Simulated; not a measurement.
# Cd: one candidate structure

Where does Cd go from the start given, alpha-gallium type (Cmce, No. 64)?

Computed with an electronic-structure code (DFT PBE, scalar-relativistic, plane waves, PAW, unless a step's input says otherwise).

## Step 1: Starting point

The structure is orthorhombic, space group Cmce (No. 64). The conventional cell has a = 4.752 Å, b = 8.054 Å, c = 4.758 Å, α = 90.00°, β = 90.00°, γ = 90.00°. Around Cd (site symmetry m) lie 7 Cd at 2.57 to 2.94 Å.

Structure file:

```xyz
4
Lattice="2.3760 -4.0269 0.0000 2.3760 4.0269 0.0000 0.0000 0.0000 4.7583" Properties=species:S:1:pos:R:3 pbc="T T T"
Cd    2.3760    2.7987    0.3735
Cd    2.3760   -1.2282    2.0056
Cd    2.3760   -2.7987    4.3848
Cd    2.3760    1.2282    2.7527
```

## Step 2: A first look at the start

Input file input.yaml:

```yaml
crystal:
  lattice:
    - [2.3759859175, -4.0268555085, 0.0]
    - [2.3759859175, 4.0268555085, 0.0]
    - [0.0, 0.0, 4.7582927676]
  atoms:
    - { symbol: Cd, position: [0.1525, 0.8475, 0.0785] }
    - { symbol: Cd, position: [0.6525, 0.3475, 0.4215] }
    - { symbol: Cd, position: [0.8475, 0.1525, 0.9215] }
    - { symbol: Cd, position: [0.3475, 0.6525, 0.5785] }
basis:
  ecutwfc: 420
kpoints:
  mp_grid: { grid: [4, 4, 4] }
hamiltonian:
  xc: pbe
scf:
  occupations: { method: gaussian, width: 0.1 }
  lower_state_search: "off"
output:
  forces: true
  stress: true
  eigenvalues: true
```

What it wrote, cut to the lines that bear on the results:

```text
Warning: RAYON_NUM_THREADS=1 ignored (pool sized by the plan → 1); use --threads N
[...]
Pseudopotentials: kind: paw
Pseudopotential: Cd, paw, valence charge 20, recommended cutoff 420 eV (normal), Cd.paw
Functional definition: PBE
[...]
Crystal: 4 atoms, lattice volume = 91.052 Å³
Basis set: ecut = 420 eV, 1765 PW (Γ), exchange–correlation on 64×64×64 points (8 copies of the dense FFT grid, shifted against one another)
Bands: 48, of which v1, the nominal top of the filled ones, is band 40 counted from 1 (39 counted from 0)
Symmetry: 8 space group operations
Space group: Cmce (ITA 64), of the structure as read, at distance tolerance 4.5e-5 Å
k-points: 21 of 64
[...]
SCF converged after 6 iterations
Free energy (F): -33016.697601 eV
[...]
E sigma→0 (E₀):  -33016.693543 eV
Entropy (-TS):   -0.008115 eV (-2.029 meV/atom)
Fermi energy:    13.737345 eV
[...]
--- Forces (eV/Å), atoms counted from 1 ---
  atom   1  Cd    -0.00000000    -0.74314603     0.20500791
  atom   2  Cd    -0.00000000    -0.74314603    -0.20500791
  atom   3  Cd    -0.00000000     0.74314603    -0.20500791
  atom   4  Cd    -0.00000000     0.74314603     0.20500791
[...]
--- Stress (GPa, compression-positive) ---
        7.943727       0.000000       0.000000
        0.000000      15.362324       0.000000
        0.000000       0.000000      10.403468
  P = ⅓ Tr σ = 11.2365 GPa (112.365 kbar)
--- Band table (eV; the first three rows and the last of 21) ---
[...]
```

Wall time 2.6 s (1 thread of an x86-64 CPU, shared host); peak memory 0.42 GiB.

The probe gives pressure 11.2 GPa, largest force 0.77 eV/Å, gap on this mesh none (metal). Stress or forces are large, so a loose relaxation on a coarse mesh comes first.

## Step 3: Rough relaxation on the coarse mesh

Edit input.yaml of step 2 so:

```diff
@@ -23 +23,6 @@
   eigenvalues: true
+relax:
+  adjacent_minimum: "off"
+  f_tol: 0.04
+  max_steps: 70
+  cell: { stress_tol: 0.4 }
```

What it wrote:

```text
Warning: RAYON_NUM_THREADS=1 ignored (pool sized by the plan → 1); use --threads N
Engine: dft, x86_64-unknown-linux-gnu
[... 3 set-up lines as earlier in the session ...]
  parameter kappa = 0.804
  parameter beta = 0.06672455060314922
  exchange = pbe_x(kappa = kappa, mu = beta*pi^2/3)
  correlation = pbe_c(beta = beta)
Crystal: 4 atoms, lattice volume = 91.052 Å³
Basis set: ecut = 420 eV, 1765 PW (Γ), exchange–correlation on 64×64×64 points (8 copies of the dense FFT grid, shifted against one another)
Bands: 48, of which v1, the nominal top of the filled ones, is band 40 counted from 1 (39 counted from 0)
[... 2 set-up lines as earlier in the session ...]
k-points: 21 of 64
Non-local potential: Cd, projectors of the file, l = 0: 3, l = 1: 2, l = 2: 2, l = 3: 1
PAW form: soft (Blöchl's): semilocal exchange-correlation on the pseudo side does not see the compensation charge
PAW one-centre angular grid: Cd, 590 points (default); XC on 64 Gauss nodes
Initial density: superposition of atomic densities (neutral atoms: chi_scale 0, normalization atom), corrected by the library's trained network
Initial wavefunctions: pseudopotential atomic-orbital guess
Functional: x = pbe(κ = 0.804, μ = 0.2195149727645171), c = pbe(β = 0.06672455060314922)
SCF iter   1: F=—  HF=-33016.697834 eV  |F-HF|=—  |Δ(HF+E_count)|=         —  Δρ=1.52e-3  dr2=5.27e-3  ethr=1.77e-3  ⟨swp⟩=6.0  Hψ=3435  notcnv=0  defer=9
preconditioner: auto → LDOS  [insulator: Δε(μ)=0.114 eV  Ē_g=13.118 eV  σ=0.100 eV  W_gap=0.58  n_scr=24 (ndim 8)  ℏωp=27.0 eV  f_vac=0.044  D(μ)=1.55/eV (n_scr^D=8)  ε∞_Penn≈5.2  β→1.0]
SCF iter   2: F=—  HF=-33016.698447 eV  |F-HF|=—  |Δ(HF+E_count)|=   6.13e-4  Δρ=1.57e-3  dr2=3.33e-3  ethr=6.59e-6  ⟨swp⟩=2.0  Hψ=1681  notcnv=0  defer=15
SCF iter   3: F=—  HF=-33016.697597 eV  |F-HF|=—  |Δ(HF+E_count)|=   8.50e-4  Δρ=3.13e-4  dr2=1.46e-4  ethr=4.16e-6  ⟨swp⟩=2.0  Hψ=1457  notcnv=0  defer=15
SCF iter   4: F=—  HF=-33016.697601 eV  |F-HF|=—  |Δ(HF+E_count)|=   4.00e-6  Δρ=8.71e-5  dr2=8.42e-6  ethr=1.82e-7  ⟨swp⟩=2.0  Hψ=1457  notcnv=0  defer=15
SCF iter   5: F=—  HF=-33016.697601 eV  |F-HF|=—  |Δ(HF+E_count)|=   7.84e-7  Δρ=5.90e-5  dr2=2.36e-6  ethr=1.05e-8  ⟨swp⟩=2.0  Hψ=1616  notcnv=0  defer=15
SCF iter   6: F=-33016.697601 eV  HF=-33016.697601 eV  |F-HF|=5.26e-8  |Δ(HF+E_count)|=   6.76e-7  Δρ=9.02e-6  dr2=4.09e-8  ethr=1.25e-10  ⟨swp⟩=7.0  Hψ=4437  notcnv=0
SCF 1 converged in 6 iterations: F = -33016.697601 eV  dr2 = 4.09e-8
relax step   1: F+E_penalty+E_count = -33016.69760068 eV  Δ(F+E_penalty+E_count) = +0.000e0 eV  max|allowed force component| = 7.431e-1 eV/Å  Δτ_max = 0.0000 Å  P = +11.237 GPa  Ω = 91.052 Å³  (6 SCF iters, dr2 threshold 1.00e-7 eV, accepted)
Crystal: 4 atoms, lattice volume = 104.295 Å³
Basis set: ecut = 420 eV, 2063 PW (Γ), exchange–correlation on 64×64×64 points (8 copies of the dense FFT grid, shifted against one another)
Initial density: handed on by an earlier stage of this run
Initial wavefunctions: those handed on with the density
iter 1 solved again at ethr=4.79e-5 eV; its pass at ethr=3.10e-3 eV (dr2=3.83e-2 eV) is discarded
SCF iter   1: F=—  HF=-33017.284034 eV  |F-HF|=—  |Δ(HF+E_count)|=         —  Δρ=5.73e-3  dr2=3.89e-2  ethr=4.79e-5  ⟨swp⟩=1.5  Hψ=5008  notcnv=0
preconditioner: auto → LDOS  [metal: Δε(μ)=0.063 eV  Ē_g=12.478 eV  σ=0.100 eV  W_gap=0.32  n_scr=28 (ndim 8)  ℏωp=25.2 eV  f_vac=0.072  D(μ)=2.64/eV (n_scr^D=20)  β→1.0]
SCF iter   2: F=—  HF=-33017.285372 eV  |F-HF|=—  |Δ(HF+E_count)|=   1.34e-3  Δρ=7.69e-3  dr2=4.28e-2  ethr=4.79e-5  ⟨swp⟩=2.0  Hψ=2016  notcnv=0
SCF iter   3: F=—  HF=-33017.270743 eV  |F-HF|=—  |Δ(HF+E_count)|=   1.46e-2  Δρ=5.84e-4  dr2=2.41e-4  ethr=4.79e-5  ⟨swp⟩=2.5  Hψ=2063  notcnv=0
SCF iter   4: F=—  HF=-33017.270787 eV  |F-HF|=—  |Δ(HF+E_count)|=   4.37e-5  Δρ=1.36e-4  dr2=1.51e-5  ethr=3.01e-7  ⟨swp⟩=2.5  Hψ=1714  notcnv=0
SCF iter   5: F=—  HF=-33017.270801 eV  |F-HF|=—  |Δ(HF+E_count)|=   1.44e-5  Δρ=6.71e-5  dr2=6.46e-6  ethr=1.89e-8  ⟨swp⟩=2.0  Hψ=1462  notcnv=0
SCF iter   6: F=-33017.270800 eV  HF=-33017.270800 eV  |F-HF|=1.64e-7  |Δ(HF+E_count)|=   1.64e-6  Δρ=1.32e-5  dr2=1.42e-7  ethr=5.00e-10  ⟨swp⟩=6.7  Hψ=4318  notcnv=0
SCF 2 converged in 6 iterations: F = -33017.270800 eV  dr2 = 1.42e-7
relax step   2: F+E_penalty+E_count = -33017.27079986 eV  Δ(F+E_penalty+E_count) = -5.732e-1 eV  max|allowed force component| = 1.329e-1 eV/Å  Δτ_max = 0.0327 Å  P = +2.398 GPa  Ω = 104.295 Å³  energy of the carried Pulay correction = -4.810e-3 eV  (6 SCF iters, dr2 threshold 4.00e-7 eV, accepted)
Crystal: 4 atoms, lattice volume = 108.633 Å³
Basis set: ecut = 420 eV, 2119 PW (Γ), exchange–correlation on 64×64×64 points (8 copies of the dense FFT grid, shifted against one another)
iter 1 solved again at ethr=3.70e-6 eV; its pass at ethr=3.10e-3 eV (dr2=2.96e-3 eV) is discarded
SCF iter   1: F=—  HF=-33017.321054 eV  |F-HF|=—  |Δ(HF+E_count)|=         —  Δρ=1.68e-3  dr2=3.77e-3  ethr=3.70e-6  ⟨swp⟩=2.0  Hψ=5222  notcnv=0
preconditioner: auto → LDOS  [insulator: Δε(μ)=0.341 eV  Ē_g=12.200 eV  σ=0.100 eV  W_gap=0.56  n_scr=28 (ndim 8)  ℏωp=24.7 eV  f_vac=0.085  D(μ)=2.67/eV (n_scr^D=20)  ε∞_Penn≈5.1  β→1.0]
SCF iter   2: F=—  HF=-33017.320939 eV  |F-HF|=—  |Δ(HF+E_count)|=   1.15e-4  Δρ=2.06e-3  dr2=3.21e-3  ethr=3.70e-6  ⟨swp⟩=2.0  Hψ=1851  notcnv=0
SCF iter   3: F=—  HF=-33017.319933 eV  |F-HF|=—  |Δ(HF+E_count)|=   1.01e-3  Δρ=3.00e-4  dr2=1.06e-4  ethr=3.70e-6  ⟨swp⟩=2.0  Hψ=1637  notcnv=0
SCF iter   4: F=—  HF=-33017.319683 eV  |F-HF|=—  |Δ(HF+E_count)|=   2.50e-4  Δρ=7.57e-5  dr2=7.28e-6  ethr=1.32e-7  ⟨swp⟩=2.0  Hψ=1512  notcnv=0
SCF iter   5: F=—  HF=-33017.319684 eV  |F-HF|=—  |Δ(HF+E_count)|=   9.46e-7  Δρ=2.52e-5  dr2=7.11e-7  ethr=9.11e-9  ⟨swp⟩=2.0  Hψ=1512  notcnv=0
SCF iter   6: F=-33017.319684 eV  HF=-33017.319684 eV  |F-HF|=7.70e-9  |Δ(HF+E_count)|=   4.08e-7  Δρ=5.32e-6  dr2=3.80e-8  ethr=5.00e-10  ⟨swp⟩=5.2  Hψ=3572  notcnv=0
SCF 3 converged in 6 iterations: F = -33017.319684 eV  dr2 = 3.80e-8
relax step   3: F+E_penalty+E_count = -33017.31968406 eV  Δ(F+E_penalty+E_count) = -4.888e-2 eV  max|allowed force component| = 5.484e-2 eV/Å  Δτ_max = 0.0143 Å  P = +0.864 GPa  Ω = 108.633 Å³  energy of the carried Pulay correction = -6.204e-3 eV  (6 SCF iters, dr2 threshold 4.00e-7 eV, accepted)
Crystal: 4 atoms, lattice volume = 111.395 Å³
Basis set: ecut = 420 eV, 2153 PW (Γ), exchange–correlation on 64×64×64 points (8 copies of the dense FFT grid, shifted against one another)
iter 1 solved again at ethr=1.51e-5 eV; its pass at ethr=3.10e-3 eV (dr2=1.21e-2 eV) is discarded
SCF iter   1: F=—  HF=-33017.333335 eV  |F-HF|=—  |Δ(HF+E_count)|=         —  Δρ=2.96e-3  dr2=1.23e-2  ethr=1.51e-5  ⟨swp⟩=2.0  Hψ=5344  notcnv=0
preconditioner: auto → LDOS  [metal: Δε(μ)=0.040 eV  Ē_g=12.078 eV  σ=0.100 eV  W_gap=0.22  n_scr=24 (ndim 8)  ℏωp=24.4 eV  f_vac=0.091  D(μ)=1.91/eV (n_scr^D=8)  β→1.0]
SCF iter   2: F=—  HF=-33017.333148 eV  |F-HF|=—  |Δ(HF+E_count)|=   1.86e-4  Δρ=2.24e-3  dr2=6.41e-3  ethr=1.51e-5  ⟨swp⟩=2.0  Hψ=1522  notcnv=0
SCF iter   3: F=—  HF=-33017.331277 eV  |F-HF|=—  |Δ(HF+E_count)|=   1.87e-3  Δρ=4.65e-4  dr2=2.38e-4  ethr=8.01e-6  ⟨swp⟩=2.0  Hψ=1512  notcnv=0
SCF iter   4: F=—  HF=-33017.332108 eV  |F-HF|=—  |Δ(HF+E_count)|=   8.31e-4  Δρ=1.70e-4  dr2=2.64e-5  ethr=2.98e-7  ⟨swp⟩=2.0  Hψ=1764  notcnv=0
SCF iter   5: F=—  HF=-33017.332105 eV  |F-HF|=—  |Δ(HF+E_count)|=   2.97e-6  Δρ=3.92e-5  dr2=9.00e-7  ethr=3.30e-8  ⟨swp⟩=2.0  Hψ=1512  notcnv=0
SCF iter   6: F=-33017.332107 eV  HF=-33017.332107 eV  |F-HF|=8.31e-8  |Δ(HF+E_count)|=   2.21e-6  Δρ=1.18e-5  dr2=1.10e-7  ethr=5.00e-10  ⟨swp⟩=5.6  Hψ=3934  notcnv=0
SCF 4 converged in 6 iterations: F = -33017.332107 eV  dr2 = 1.10e-7
relax step   4: F+E_penalty+E_count = -33017.33210701 eV  Δ(F+E_penalty+E_count) = -1.242e-2 eV  max|allowed force component| = 2.860e-2 eV/Å  Δτ_max = 0.0606 Å  P = -0.183 GPa  Ω = 111.395 Å³  energy of the carried Pulay correction = -7.051e-3 eV  (6 SCF iters, dr2 threshold 4.00e-7 eV, accepted)
Crystal: 4 atoms, lattice volume = 110.792 Å³
Basis set: ecut = 420 eV, 2163 PW (Γ), exchange–correlation on 64×64×64 points (8 copies of the dense FFT grid, shifted against one another)
iter 1 solved again at ethr=2.78e-6 eV; its pass at ethr=3.10e-3 eV (dr2=2.23e-3 eV) is discarded
SCF iter   1: F=—  HF=-33017.333809 eV  |F-HF|=—  |Δ(HF+E_count)|=         —  Δρ=1.18e-3  dr2=2.26e-3  ethr=2.78e-6  ⟨swp⟩=2.0  Hψ=5249  notcnv=0
preconditioner: auto → LDOS  [insulator: Δε(μ)=0.126 eV  Ē_g=12.105 eV  σ=0.100 eV  W_gap=0.50  n_scr=28 (ndim 8)  ℏωp=24.4 eV  f_vac=0.093  D(μ)=1.79/eV (n_scr^D=8)  ε∞_Penn≈5.1  β→1.0]
SCF iter   2: F=—  HF=-33017.333704 eV  |F-HF|=—  |Δ(HF+E_count)|=   1.05e-4  Δρ=9.31e-4  dr2=1.21e-3  ethr=2.78e-6  ⟨swp⟩=2.0  Hψ=1513  notcnv=0
SCF iter   3: F=—  HF=-33017.333344 eV  |F-HF|=—  |Δ(HF+E_count)|=   3.60e-4  Δρ=1.68e-4  dr2=3.62e-5  ethr=1.52e-6  ⟨swp⟩=2.0  Hψ=1512  notcnv=0
SCF iter   4: F=—  HF=-33017.333825 eV  |F-HF|=—  |Δ(HF+E_count)|=   4.81e-4  Δρ=5.55e-5  dr2=2.83e-6  ethr=4.53e-8  ⟨swp⟩=2.0  Hψ=1764  notcnv=0
SCF iter   5: F=-33017.333825 eV  HF=-33017.333825 eV  |F-HF|=1.54e-7  |Δ(HF+E_count)|=   3.20e-8  Δρ=1.58e-5  dr2=1.52e-7  ethr=5.00e-10  ⟨swp⟩=5.4  Hψ=4126  notcnv=0
SCF 5 converged in 5 iterations: F = -33017.333825 eV  dr2 = 1.52e-7
relax step   5: F+E_penalty+E_count = -33017.33382533 eV  Δ(F+E_penalty+E_count) = -1.718e-3 eV  max|allowed force component| = 2.281e-2 eV/Å  Δτ_max = 0.0218 Å  P = +0.101 GPa  Ω = 110.792 Å³  energy of the carried Pulay correction = -6.868e-3 eV  (5 SCF iters, dr2 threshold 4.00e-7 eV, accepted)
Basis set: ecut = 420 eV, 2163 PW (Γ), exchange–correlation on 72×72×72 points (8 copies of the dense FFT grid, shifted against one another)
Initial wavefunctions: pseudopotential atomic-orbital guess (no wavefunctions were taken with the density)
iter 1 solved again at ethr=2.06e-8 eV; its pass at ethr=3.10e-3 eV (dr2=1.64e-5 eV) is discarded
SCF iter   1: F=—  HF=-33017.340284 eV  |F-HF|=—  |Δ(HF+E_count)|=         —  Δρ=2.96e-4  dr2=1.28e-5  ethr=2.06e-8  ⟨swp⟩=3.1  Hψ=6025  notcnv=0
preconditioner: auto → LDOS  [metal: Δε(μ)=0.126 eV  Ē_g=12.108 eV  σ=0.100 eV  W_gap=0.49  n_scr=28 (ndim 8)  ℏωp=24.4 eV  f_vac=0.094  D(μ)=1.76/eV (n_scr^D=8)  β→1.0]
SCF iter   2: F=—  HF=-33017.340286 eV  |F-HF|=—  |Δ(HF+E_count)|=   1.55e-6  Δρ=4.34e-5  dr2=9.40e-7  ethr=1.60e-8  ⟨swp⟩=2.0  Hψ=1848  notcnv=0
SCF iter   3: F=—  HF=-33017.340302 eV  |F-HF|=—  |Δ(HF+E_count)|=   1.63e-5  Δρ=3.58e-5  dr2=1.01e-6  ethr=1.17e-9  ⟨swp⟩=2.0  Hψ=1848  notcnv=0
SCF iter   4: F=—  HF=-33017.340302 eV  |F-HF|=—  |Δ(HF+E_count)|=   3.02e-7  Δρ=1.46e-5  dr2=1.56e-7  ethr=1.17e-9  ⟨swp⟩=2.2  Hψ=1458  notcnv=0
SCF iter   5: F=—  HF=-33017.340302 eV  |F-HF|=—  |Δ(HF+E_count)|=   5.66e-8  Δρ=3.14e-6  dr2=7.19e-9  ethr=1.95e-10  ⟨swp⟩=2.0  Hψ=1428  notcnv=0
SCF iter   6: F=-33017.340302 eV  HF=-33017.340302 eV  |F-HF|=8.73e-11  |Δ(HF+E_count)|=   2.68e-9  Δρ=3.59e-7  dr2=9.83e-11  ethr=3.20e-12  ⟨swp⟩=4.2  Hψ=3275  notcnv=0
SCF 6 converged in 6 iterations: F = -33017.340302 eV  dr2 = 9.83e-11
relax step   6: F+E_penalty+E_count = -33017.34030159 eV  Δ(F+E_penalty+E_count) = -6.476e-3 eV  max|allowed force component| = 2.289e-2 eV/Å  Δτ_max = 0.0000 Å  P = +0.165 GPa  Ω = 110.792 Å³  stress off target by 2.34e-1 GPa  SCF on the basis re-selected at this cell (its energy is not comparable with the rows above)  (6 SCF iters)
basis re-selected at this cell: Δ(F+E_penalty+E_count) = -6.476e-3 eV, ΔP = +0.063 GPa vs the last step (what re-selecting the basis moved, of the pressure what is left beyond the Pulay correction that the steps carried, after the strain that the cell walked since its last selection, with what the two solves' SCF thresholds leave and, on support functions, any second-order correction that the steps lacked; it is no measure of the basis error at this ecutwfc). The dense FFT grid was sized anew with the basis: this SCF ran on 36×36×36 points, the steps before it on 32×32×32, so part of this shift can come from that change (see relax.cell in the input reference). This SCF's stress stands 2.34e-1 GPa from its target on what of the cell is left free (relax.cell.stress_tol is 4.00e-1 GPa) and its largest allowed force component is 2.29e-2 eV/Å (relax.f_tol is 4.00e-2 eV/Å): within both
SCF converged after 6 iterations
Free energy (F): -33017.340302 eV
Harris-Foulkes:  -33017.340302 eV  (|F-HF|=8.73e-11)
Internal energy: -33017.331509 eV  (E = F + TS)
E sigma→0 (E₀):  -33017.335905 eV
Entropy (-TS):   -0.008792 eV (-2.198 meV/atom)
Fermi energy:    10.641028 eV
--- Per-component energies (eV) ---
  E_band       = -1893.281419
  E_kinetic    = 2018.564923
  E_local      = -14075.173853  (includes V_loc(G=0)·N_el)
  E_nonlocal   = 127.315933
  E_hartree    = 6538.212180
  E_xc         = -706.993108
  E_vxc        = -886.491623  (∫ρ·V_xc dr)
  E_paw        = -16328.312623  (= ΣΔE_a)
  E_vpaw       = -2153.922416  (= ΣTr[D̂ρ^β])
  E_aug_tail   = 0.000053  (compensation charges beyond the density's cutoff)
  E_ewald      = -10590.945014
  E_smearing   = -0.008792  (= −TS)
  E_closure    = -0.000000  (closes the sum)
  Σ components = -33017.340302   (vs F -33017.340302, Δ=0.00e0)
--- Forces (eV/Å), atoms counted from 1 ---
  atom   1  Cd    -0.00000000    -0.02289396     0.01104057
  atom   2  Cd    -0.00000000    -0.02289396    -0.01104057
  atom   3  Cd    -0.00000000     0.02289396    -0.01104057
  atom   4  Cd    -0.00000000     0.02289396     0.01104057
  max |Σ_I F_I| component: 4.16e-17 eV/Å
--- Stress (GPa, compression-positive) ---
        0.233745      -0.000000       0.000000
       -0.000000       0.054775      -0.000000
        0.000000      -0.000000       0.205244
  P = ⅓ Tr σ = 0.1646 GPa (1.646 kbar)
--- Band table (eV; the first three rows and the last of 21) ---
  k-point 0: bands = ["-92.3811", "-92.3778", "-92.3764", "-92.3762", "-53.4485", "-53.4462", "-53.4425", "-53.4391", "-53.4376", "-53.4249", "-53.4242", "-53.4196", "-53.4177", "-53.4114", "-53.4108", "-53.4083", "1.1539", "1.2042", "1.2733", "1.2855", "1.3461", "1.3472", "1.5212", "1.6291", "1.6882", "1.6898", "1.7689", "1.7899", "1.7989", "1.8315", "1.9916", "2.0830", "2.1151", "2.1914", "2.3605", "2.3814", "3.0021", "9.0431", "9.2157", "11.1566", "11.8056", "12.2975", "13.3968", "13.7350", "13.9593", "16.9857", "17.2838", "18.0664"]
  k-point 1: bands = ["-92.3807", "-92.3784", "-92.3763", "-92.3761", "-53.4484", "-53.4482", "-53.4376", "-53.4374", "-53.4363", "-53.4294", "-53.4284", "-53.4195", "-53.4149", "-53.4113", "-53.4103", "-53.4090", "1.1570", "1.2093", "1.2164", "1.2553", "1.3396", "1.3728", "1.4955", "1.5693", "1.6396", "1.6438", "1.8359", "1.8570", "1.8795", "1.8913", "1.9195", "2.1487", "2.1583", "2.2012", "2.3308", "2.3483", "3.4010", "6.5664", "11.5918", "11.8228", "12.0889", "12.5670", "13.4986", "13.6655", "14.3936", "15.4123", "16.0367", "16.4606"]
  k-point 2: bands = ["-92.3796", "-92.3796", "-92.3761", "-92.3761", "-53.4484", "-53.4484", "-53.4352", "-53.4352", "-53.4336", "-53.4336", "-53.4267", "-53.4267", "-53.4113", "-53.4113", "-53.4102", "-53.4102", "1.1662", "1.1662", "1.2492", "1.2492", "1.3280", "1.3280", "1.4671", "1.4671", "1.7183", "1.7183", "1.7725", "1.7725", "1.9115", "1.9115", "2.1375", "2.1375", "2.2321", "2.2321", "2.2566", "2.2566", "4.6128", "4.6128", "12.7176", "12.7176", "12.8456", "12.8456", "13.1289", "13.1289", "14.5344", "14.5344", "16.0456", "16.0456"]
  k-point 20: bands = ["-92.3788", "-92.3788", "-92.3770", "-92.3770", "-53.4466", "-53.4466", "-53.4351", "-53.4351", "-53.4351", "-53.4351", "-53.4285", "-53.4285", "-53.4102", "-53.4102", "-53.4099", "-53.4099", "1.0989", "1.0989", "1.3360", "1.3360", "1.3548", "1.3548", "1.4719", "1.4719", "1.5991", "1.5991", "1.8688", "1.8688", "1.9829", "1.9829", "1.9948", "1.9948", "2.2116", "2.2116", "2.2773", "2.2773", "6.3393", "6.3393", "8.0312", "8.0312", "11.4657", "11.4657", "11.8948", "11.8948", "17.9268", "17.9268", "19.7655", "19.7655"]
--- Relaxed structure (5 steps of the walk, 5 accepted, 1 SCFs on fresh bases) ---
  F+E_penalty+E_count = -33017.34030159 eV   max|allowed force component| = 2.289e-2 eV/Å   (the final SCF, on the basis selected at the relaxed cell)
  cell:  # Å, volume = 110.7917 Å³
    - [2.529408685917643, -4.207732910631079, 0.0]
    - [2.529408685917643, 4.207732910631079, 0.0]
    - [0.0, 0.0, 5.20486992452957]
  atoms:
    - { symbol: Cd, position: [0.16029810795756133, 0.8397018920424386, 0.08940601984627897] }
    - { symbol: Cd, position: [0.6602981079575613, 0.3397018920424387, 0.41059398015372095] }
    - { symbol: Cd, position: [0.8397018920424386, 0.16029810795756133, 0.9105939801537211] }
    - { symbol: Cd, position: [0.3397018920424387, 0.6602981079575613, 0.5894060198462789] }
```

It took 18 s on 1 thread of an x86-64 CPU, shared host; peak memory 0.45 GiB.

Relaxation path:

```csv
step,E - E(step 1) (eV/cell),largest force component (eV/Å),pressure (GPa),volume (Å³)
1,0.0000,0.7431,11.24,91.05
2,-0.5732,0.1329,2.40,104.29
3,-0.6221,0.0548,0.86,108.63
4,-0.6345,0.0286,-0.18,111.39
5,-0.6362,0.0228,0.10,110.79
6,-0.6427,0.0229,0.16,110.79
```

Step 1 is the start. Step 6 repeats the geometry before it on a plane-wave basis chosen anew for that cell, so its energy need not be comparable with the rows above.

Lengths and angles in the start's conventional setting:

|  | before | after | change |
| --- | --- | --- | --- |
| a (Å) | 4.752 | 5.059 | +6.5 % |
| b (Å) | 8.054 | 8.415 | +4.5 % |
| c (Å) | 4.758 | 5.205 | +9.4 % |
| volume (Å³/atom) | 22.76 | 27.70 | +21.7 % |
| shortest distance (Å) | 2.567 | 2.854 | +11.2 % |
| space group (0.01 Å) | Cmce | Cmce | same |

The run keeps the 8 symmetry operations of the start, so it could not have lowered the symmetry.

(Continued in part 2 of 3.)
